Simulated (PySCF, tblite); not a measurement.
# C₅H₄ClF₅O: geometry, infrared bands and NMR shifts

Aim: predict the infrared bands and NMR shifts of C₅H₄ClF₅O (`FC(F)O[C@@]1(C(F)(F)F)C[C@H]1Cl`).

The runs use tblite 0.8.0 and PySCF 2.14.0, with density-fitted response routines of our own; the level of theory stands in each step. All values are computed, except where a source is named. Atoms count from 0, in the outputs and in this text.

## 1. The molecule as given

16 atoms, charge 0, multiplicity 1; geometry from: force field or distance geometry start.

Bonds of the start (Å): F0–C1 1.35, C1–F2 1.34, C1–O3 1.42, O3–C4 1.45, C4–C5 1.52, C5–F6 1.35, C5–F7 1.36, C5–F8 1.35, C4–C9 1.52, C9–C10 1.50, C10–Cl11 1.75, C10–C4 1.51, C1–H12 1.11, C9–H13 1.08, C9–H14 1.08, C10–H15 1.08.

## 2. Optimising the geometry with GFN2-xTB

What the job is given:

```
{"job": {"kind": "relax", "xc": "GFN2-xTB", "basis": "xTB"}, "charge": 0, "multiplicity": 1}
F      1.965800    -1.215200    -0.300500
C      2.108500    -0.011900     0.302600
F      2.453500     0.890400    -0.625200
O      0.878000     0.378900     0.887000
C     -0.294400     0.145600     0.057900
C     -0.314500     0.838200    -1.291100
F      0.522400     0.235000    -2.168700
F      0.066100     2.139000    -1.170100
F     -1.545200     0.814800    -1.836200
C     -0.970700    -1.201600     0.228000
C     -1.610900     0.029900     0.784600
Cl    -1.701800     0.208100     2.522400
H      2.893800    -0.077200     1.079500
H     -0.510100    -1.911700     0.902900
H     -1.429000    -1.650100    -0.643100
H     -2.519200     0.396800     0.335600
```

Command:

```console
$ OMP_NUM_THREADS=1 python probes_run.py task.json out
```

The driver reads the jobs from task.json and runs them one after another.

Standard output:

```text
step      E/eV     max force
  0   -1224.71212    1.801
  1   -1224.82075    0.695
  2   -1224.85392    0.488
  3   -1224.86595    0.380
  4   -1224.87962    0.294
  5   -1224.88452    0.262
  6   -1224.89127    0.209
  7   -1224.89420    0.164
  8   -1224.89665    0.101
  9   -1224.89843    0.093
 10   -1224.90029    0.145
 11   -1224.90222    0.149
 12   -1224.90463    0.126
 13   -1224.90751    0.164
 14   -1224.91047    0.139
 15   -1224.91298    0.149
 16   -1224.91511    0.123
 17   -1224.91709    0.121
 18   -1224.91890    0.095
 19   -1224.92040    0.087
 20   -1224.92161    0.087
 21   -1224.92276    0.095
 22   -1224.92391    0.087
 23   -1224.92486    0.070
 24   -1224.92555    0.055
 25   -1224.92612    0.052
 26   -1224.92668    0.063
 27   -1224.92730    0.064
 28   -1224.92802    0.066
 29   -1224.92890    0.077
 30   -1224.92986    0.075
 31   -1224.93065    0.056
 32   -1224.93118    0.051
 33   -1224.93164    0.053
 34   -1224.93222    0.068
 35   -1224.93306    0.080
 36   -1224.93415    0.080
 37   -1224.93537    0.089
 38   -1224.93667    0.092
 39   -1224.93814    0.087
 40   -1224.93954    0.099
 41   -1224.94055    0.092
 42   -1224.94079    0.121
 43   -1224.94184    0.069
 44   -1224.94241    0.073
 45   -1224.94313    0.072
 46   -1224.94374    0.066
 47   -1224.94459    0.080
 48   -1224.94575    0.082
 49   -1224.94738    0.107
 50   -1224.94793    0.191
 51   -1224.94879    0.193
 52   -1224.95041    0.101
 53   -1224.95135    0.083
 54   -1224.95289    0.090
 55   -1224.95397    0.078
 56   -1224.95498    0.094
 57   -1224.95562    0.063
 58   -1224.95606    0.047
 59   -1224.95628    0.036
 60   -1224.95651    0.030
 61   -1224.95668    0.034
 62   -1224.95697    0.039
 63   -1224.95723    0.040
 64   -1224.95745    0.033
 65   -1224.95759    0.026
 66   -1224.95769    0.022
 67   -1224.95778    0.027
 68   -1224.95789    0.032
 69   -1224.95803    0.043
 70   -1224.95822    0.033
 71   -1224.95839    0.047
 72   -1224.95857    0.026
 73   -1224.95867    0.027
 74   -1224.95876    0.027
 75   -1224.95885    0.026
 76   -1224.95897    0.027
 77   -1224.95908    0.030
 78   -1224.95920    0.025
 79   -1224.95932    0.028
 80   -1224.95945    0.034
 81   -1224.95954    0.027
 82   -1224.95961    0.028
 83   -1224.95966    0.018
 84   -1224.95970    0.013
 85   -1224.95973    0.016
 86   -1224.95980    0.019
 87   -1224.95986    0.020
 88   -1224.95993    0.018
 89   -1224.95997    0.013
 90   -1224.96002    0.016
 91   -1224.96006    0.017
 92   -1224.96012    0.017
 93   -1224.96017    0.018
 94   -1224.96022    0.015
 95   -1224.96026    0.015
 96   -1224.96029    0.015
 97   -1224.96033    0.016
 98   -1224.96036    0.015
 99   -1224.96040    0.019
100   -1224.96045    0.017
101   -1224.96051    0.020
102   -1224.96058    0.016
103   -1224.96065    0.016
104   -1224.96068    0.014
105   -1224.96071    0.013
106   -1224.96072    0.011
107   -1224.96075    0.009
```

Hardware: 1 thread of Arm Neoverse V1, shared host.

The steps of the relaxation: (not every step is listed)

| step | energy from step 0 (eV) | largest force (eV/Å) |
| --- | --- | --- |
| 0 | 0.0000 | 1.8015 |
| 1 | -0.1086 | 0.6953 |
| 2 | -0.1418 | 0.4876 |
| 3 | -0.1538 | 0.3799 |
| 4 | -0.1675 | 0.2943 |
| 5 | -0.1724 | 0.2621 |
| 6 | -0.1792 | 0.2094 |
| 7 | -0.1821 | 0.1638 |
| 8 | -0.1845 | 0.1008 |
| 17 | -0.2050 | 0.1208 |
| 26 | -0.2146 | 0.0628 |
| 35 | -0.2209 | 0.0798 |
| 44 | -0.2303 | 0.0728 |
| 53 | -0.2392 | 0.0829 |
| 62 | -0.2449 | 0.0393 |
| 71 | -0.2463 | 0.0471 |
| 80 | -0.2473 | 0.0341 |
| 89 | -0.2479 | 0.0135 |
| 98 | -0.2482 | 0.0149 |
| 102 | -0.2485 | 0.0163 |
| 103 | -0.2485 | 0.0158 |
| 104 | -0.2486 | 0.0144 |
| 105 | -0.2486 | 0.0134 |
| 106 | -0.2486 | 0.0112 |
| 107 | -0.2486 | 0.0095 |

Close pairs (by a distance rule), those that changed most:

| bond | before (Å) | after (Å) | change (Å) |
| --- | --- | --- | --- |
| C1–O3 | 1.417 | 1.349 | -0.068 |
| O3–C4 | 1.455 | 1.406 | -0.049 |
| C5–F7 | 1.361 | 1.330 | -0.031 |
| C5–F6 | 1.354 | 1.339 | -0.015 |
| C4–C5 | 1.517 | 1.528 | +0.011 |
| C4–C9 | 1.517 | 1.508 | -0.009 |
| C1–F2 | 1.339 | 1.347 | +0.008 |
| C1–H12 | 1.107 | 1.100 | -0.007 |

The final coordinates are the input of the step that follows.

## 3. Vibrational analysis with GFN2-xTB

What the job is given:

```
{"job": {"kind": "ir", "xc": "GFN2-xTB", "basis": "xTB"}, "charge": 0, "multiplicity": 1}
F      2.022470    -1.340826     0.714932
C      2.020238    -0.009983     0.462963
F      2.346570     0.099463    -0.839290
O      0.836746     0.567548     0.756145
C     -0.289836     0.200296     0.000068
C     -0.404571     0.968857    -1.315355
F      0.011235     0.248628    -2.365376
F      0.298530     2.097847    -1.299202
F     -1.677845     1.301235    -1.586315
C     -0.846542    -1.200129     0.038650
C     -1.556922    -0.103156     0.765756
Cl    -1.478007    -0.054013     2.508804
H      2.798306     0.466918     1.077176
H     -0.311187    -1.931573     0.625057
H     -1.282178    -1.587361    -0.871018
H     -2.494607     0.285193     0.392738
```

Standard output:

```text
mode    cm-1     km/mol
  1      21.6      1.08
  2      40.0      0.34
  3      87.5      1.12
  4     116.6      1.96
  5     130.7      2.30
  6     173.4      5.05
  7     200.2      5.99
  8     266.1      3.23
  9     275.0      3.77
 10     346.5      2.00
 11     376.4      5.27
 12     429.2     23.84
 13     485.9      4.64
 14     488.1      5.72
 15     522.1      5.89
 16     552.1     20.74
 17     570.6     32.26
 18     690.4     14.42
 19     695.7      5.28
 20     757.7     22.28
 21     881.7     10.50
 22     925.0     10.84
 23     986.0     45.68
 24     995.2    144.76
 25    1022.4     50.49
 26    1037.5     47.73
 27    1057.0     48.82
 28    1066.2    159.30
 29    1081.0    200.72
 30    1085.9     77.95
 31    1108.2    401.55
 32    1118.3    183.68
 33    1193.4     30.08
 34    1229.9    103.70
 35    1237.4     43.40
 36    1276.1     26.07
 37    1344.1     15.08
 38    1424.0     28.95
 39    2940.0      8.22
 40    3056.5      0.33
 41    3085.7      0.07
 42    3113.3      3.21
```

Hardware: 1 thread of Arm Neoverse V1, shared host.

The strongest bands and the atoms that carry them (share of the mass-weighted mode):

| cm⁻¹ | km/mol | atoms |
| --- | --- | --- |
| 995 | 144.8 | C1 44 %, F0 12 %, F2 11 % |
| 1022 | 50.5 | C1 26 %, C10 18 %, C4 17 %, F2 11 % |
| 1066 | 159.3 | C5 36 %, H15 16 % |
| 1081 | 200.7 | C5 17 %, C1 16 %, C9 15 %, H14 12 % |
| 1086 | 78.0 | H13 27 %, H14 17 %, H15 16 %, C9 14 % |
| 1108 | 401.6 | C5 29 %, C1 28 %, O3 27 % |
| 1118 | 183.7 | C5 40 %, F7 12 %, C9 10 % |
| 1230 | 103.7 | C4 33 %, H15 18 %, C5 15 %, H12 14 % |

## 4. NMR shieldings: PBE0/pcSseg-1

Settings changed since step 3:

```diff
@@ -1,2 +1,2 @@
-{"job": {"kind": "ir", "xc": "GFN2-xTB", "basis": "xTB"}, "charge": 0, "multiplicity": 1}
+{"job": {"kind": "nmr", "xc": "PBE0", "basis": "pcSseg-1"}, "charge": 0, "multiplicity": 1}
 F      2.022470    -1.340826     0.714932
```

Level: GIAO PBE0/pcSseg-1 NMR shielding, non-relativistic, gas phase.

Standard output:

```text
coarse grid: 16056 points
cycle   1  E = -1226.1864320600  dE =  2.290e+00  |g| = 1.214e+00  |ddm| = 3.692e+00
cycle   2  E = -1225.9267478386  dE =  2.597e-01  |g| = 1.805e+00  |ddm| = 1.702e+00
cycle   3  E = -1226.4337335212  dE = -5.070e-01  |g| = 8.393e-02  |ddm| = 1.068e+00
cycle   4  E = -1226.4345007285  dE = -7.672e-04  |g| = 5.672e-02  |ddm| = 9.712e-02
cycle   5  E = -1226.4350864839  dE = -5.858e-04  |g| = 9.244e-03  |ddm| = 4.477e-02
cycle   6  E = -1226.4350999937  dE = -1.351e-05  |g| = 2.478e-03  |ddm| = 9.372e-03
cycle   7  E = -1226.4351010530  dE = -1.059e-06  |g| = 5.934e-04  |ddm| = 2.485e-03
final grid: 158504 points
cycle   8  E = -1226.5496650165  dE = -8.085e-05  |g| = 1.145e-02  |ddm| = 4.207e-02
cycle   9  E = -1226.5496428222  dE =  2.219e-05  |g| = 1.617e-02  |ddm| = 1.797e-02
cycle  10  E = -1226.5496881575  dE = -4.534e-05  |g| = 1.114e-03  |ddm| = 1.087e-02
cycle  11  E = -1226.5496883368  dE = -1.793e-07  |g| = 4.723e-04  |ddm| = 1.303e-03
cycle  12  E = -1226.5496883710  dE = -3.423e-08  |g| = 1.236e-04  |ddm| = 3.371e-04
cycle  13  E = -1226.5496883732  dE = -2.161e-09  |g| = 2.454e-05  |ddm| = 9.944e-05
cycle  14  E = -1226.5496883733  dE = -1.019e-10  |g| = 9.065e-06  |ddm| = 2.689e-05
converged SCF energy = -1226.5496883733

GIAO shielding tensors (ppm)
atom      isotropic    diamagn.    paramagn.     s11        s22        s33       span
  0 F      273.920     473.858    -199.939    172.998    301.401    347.360    174.362
  1 C       62.868     233.315    -170.448     44.329     70.715     73.559     29.230
  2 F      264.958     474.088    -209.130    180.096    277.362    337.416    157.320
  3 O      215.417     395.688    -180.272    166.069    230.194    249.986     83.917
  4 C      124.494     247.223    -122.728     92.294    100.066    181.124     88.830
  5 C       54.160     239.777    -185.617     47.180     56.278     59.022     11.842
  6 F      246.181     473.996    -227.815    170.658    233.423    334.462    163.804
  7 F      258.758     471.704    -212.946    174.004    272.937    329.333    155.328
  8 F      259.383     472.887    -213.504    183.399    249.338    345.413    162.014
  9 C      163.099     251.432     -88.333    134.424    163.577    191.296     56.872
 10 C      145.067     252.009    -106.941    105.877    131.200    198.125     92.247
 11 Cl     842.281    1145.892    -303.611    670.409    774.705   1081.728    411.319
 12 H       25.065      25.378      -0.313     21.729     22.252     31.213      9.484
 13 H       29.648      30.344      -0.696     25.215     27.444     36.286     11.071
 14 H       30.142      30.565      -0.423     25.117     27.105     38.206     13.089
 15 H       28.066      30.386      -2.320     20.100     28.023     36.074     15.974
```

Wall time 65 s (1 thread of Arm Neoverse V1, shared host); peak memory 1 GiB.

The references, computed at this level on geometries of the same kind, shield at (ppm): ¹H TMS 31.72, ¹³C TMS 186.9, ¹⁹F CFCl3 170.9, ¹⁷O H2O 336.1, ³⁵Cl HCl 950. Their shielding less the atom's gives the shift. The references are single molecules in the gas phase, so shifts against H2O, NH3 or PH3 are not on the usual liquid scales. Atoms listed in one row are averaged.

| atoms | environment | σ (ppm) | δ (ppm) | δ scaled to CDCl3 |
| --- | --- | --- | --- | --- |
| C5 | CF3 carbon | 54.2 | 132.8 | 127.7 |
| C1 | sp3 CH bonded to 2 F and O | 62.9 | 124.1 | 119.2 |
| C4 | three-membered-ring carbon | 124.5 | 62.4 | 59.0 |
| C10 | three-membered-ring carbon | 145.1 | 41.9 | 38.9 |
| C9 | three-membered-ring carbon | 163.1 | 23.8 | 21.3 |
| H12 | hydrogen on an sp3 CH bonded to 2 F and O | 25.06 | 6.65 | 6.38 |
| H15 | hydrogen on a three-membered-ring carbon | 28.07 | 3.65 | 3.55 |
| H13 | hydrogen on a three-membered-ring carbon | 29.65 | 2.07 | 2.06 |
| H14 | hydrogen on a three-membered-ring carbon | 30.14 | 1.57 | 1.59 |
| F6, F7, F8 | fluorine of a CF3 group | 254.8 | -83.8 | – |
| F2 | fluorine of a CF2 group | 265.0 | -94.0 | – |
| F0 | fluorine of a CF2 group | 273.9 | -103.0 | – |
| O3 | ether oxygen | 215.4 | 120.7 | – |
| Cl11 | chlorine bonded to C | 842 | 107 | – |

The scaled column applies a straight-line fit of computed shieldings to shifts measured in CDCl3, with any fitted terms for Cl, Br or S neighbours, and one for carbons that bear F (root-mean-square error 0.16 ppm for H, 1.9 ppm for C).

The run also stored atomic charges by several schemes (e):

| atoms | Mulliken | IAO | Hirshfeld | ESP fit |
| --- | --- | --- | --- | --- |
| F0 | -0.30 | -0.31 | -0.10 | -0.21 |
| C1 | 0.72 | 0.60 | 0.21 | 0.40 |
| F2 | -0.29 | -0.30 | -0.10 | -0.20 |
| O3 | -0.46 | -0.34 | -0.12 | -0.35 |
| C4 | -0.15 | 0.13 | 0.04 | 0.20 |
| C5 | 0.92 | 0.79 | 0.25 | 0.57 |
| F6, F7, F8 | -0.26 | -0.27 | -0.09 | -0.19 |
| C9 | -0.08 | -0.30 | -0.10 | -0.24 |
| C10 | -0.16 | -0.13 | -0.02 | -0.24 |
| Cl11 | -0.05 | -0.04 | -0.04 | -0.05 |

Mayer bond orders: F0–C1 0.96, C1–F2 0.97, C1–O3 1.06, O3–C4 0.90, C4–C5 0.93, C5–F6 1.00, C5–F7 1.03, C5–F8 0.99, C4–C9 0.92, C9–C10 0.91, C10–Cl11 1.06, C10–C4 0.87.

Ring of atoms C4, C9, C10: NICS(0) -38.6, NICS(1) -8.3, NICS(1)zz -18.4 ppm.

The two faces differ (NICS(1)zz -23.4 and -13.5 ppm).

In rings of three or four atoms NICS is ruled by the nearby σ bonds, so it says little on aromaticity.

Orbitals, density, ELF and potential are computed afterwards from the orbital file.

Frontier orbitals at PBE0/pcSseg-1, with the share of their density that lies nearest to each atom:

| orbital | energy (eV) | lies on |
| --- | --- | --- |
| HOMO | -8.57 | Cl11 59 %; C10 12 %; C4, C9 about 8 % each |
| LUMO | 0.13 | Cl11 35 %; C10 22 %; C4 10 % |

ELF in a plane through or near 5 of the atoms.

Ten even steps from ' ' (0.00) to '@' (0.98):
```
                                                        
                                                        
                              ..::::..                  
                          ..::==++++==::                
                          ..::==++++--::..              
              ......          ..::::..                  
              ::--::            ::==--..                
              ..::::    ..    ::**==******==            
        ..::==++==----==--::::++++::**@@@@@@==          
        --**##**%%**##****==..--##==##@@@@@@++          
          ..::++----++==++--::..==....::==--            
            ::++**++..  ..**@@@@**..::--..              
          ..++##%%##::    ==++====**%%%%**::            
            ::==++==    ..====..++##==**##::            
              ....    ..----------##%%%%**..            
                      ..::::..    --**++::              
                        ....        ....                
                                                        
                                                        
                                                        
```
The map spans 11.0 Å across and 9.8 Å up, centred on the molecule. Atoms in the plane (x, y in Å): C1 (-2.1, 0.2), C4 (0.3, 0.0), C5 (0.6, -1.5), F8 (1.9, -1.8), C10 (1.4, 0.9).

log10 of the density (e/Å³) in the same plane.

Ten even steps from ' ' (-4.0) to '@' (2.3):
```
                                                        
                          ......::::....                
                        ..::::------::::..              
                      ..::----======----::..            
              ..........::--==========----::..          
          ..::--------::----====++++====--::..          
        ..::--========----====++++++++====--::..        
      ..::--==++++++++========++******++++==--..        
    ..::--==++********++++++++****##****++==--::        
    ..::--==++**%%%%********####******++++==--::        
    ....--==++**************####**++++====--::..        
      ..::==++******++==++********++++++==--::          
        ::--++******++====****##********++==::          
        ..--====++======++****##**##@@##**==::          
          ..::--------==++******++**####++==::          
              ......::====++++======++====--..          
                    ..----====----------::..            
                      ....::::........                  
                                                        
                                                        
```
The map spans 11.0 Å across and 9.8 Å up, centred on the molecule. Atoms in the plane (x, y in Å): C1 (-2.1, 0.2), C4 (0.3, 0.0), C5 (0.6, -1.5), F8 (1.9, -1.8), C10 (1.4, 0.9).

On the surface of density 0.002 e/bohr³ the electrostatic potential runs from -0.70 V near O3 to 1.49 V near H12.

## 5. Summary of results

```
                                 quantity                               value
strongest single infrared mode (GFN2-xTB)               1108 cm⁻¹, 402 km/mol
             zero-point energy (GFN2-xTB)                       56.5 kcal/mol
   ¹³C shifts against TMS (PBE0/pcSseg-1)  132.8, 124.1, 62.4, 41.9, 23.8 ppm
    ¹H shifts against TMS (PBE0/pcSseg-1)          6.65, 3.65, 2.07, 1.57 ppm
 ¹⁹F shifts against CFCl3 (PBE0/pcSseg-1)            -83.8, -94.0, -103.0 ppm
   ¹⁷O shifts against H2O (PBE0/pcSseg-1)                           120.7 ppm
  ³⁵Cl shifts against HCl (PBE0/pcSseg-1)                             107 ppm
    surface potential, least and greatest                  -0.70 V and 1.49 V
```

What this shows: The optimisation took 107 steps and gained 0.249 eV; among the bonded pairs, C1–O3 changed most, from 1.417 to 1.349 Å. All 42 modes are real, so the xTB geometry is a minimum. The strongest single mode, at 1108 cm⁻¹, has its largest shares on C5, C1 and O3 (the list is cut at 3 atoms). GFN2-xTB is a fitted tight-binding method: band positions and strengths are rough. Its intensities can rank the bands wrongly. H12 (hydrogen on an sp3 CH bonded to 2 F and O) lies farthest downfield among hydrogen, at 6.65 ppm; its carbon carries F and O, which withdraws density. At PBE0/pcSseg-1: The largest span, 411 ppm, is at Cl11, where the paramagnetic term is -304 ppm.
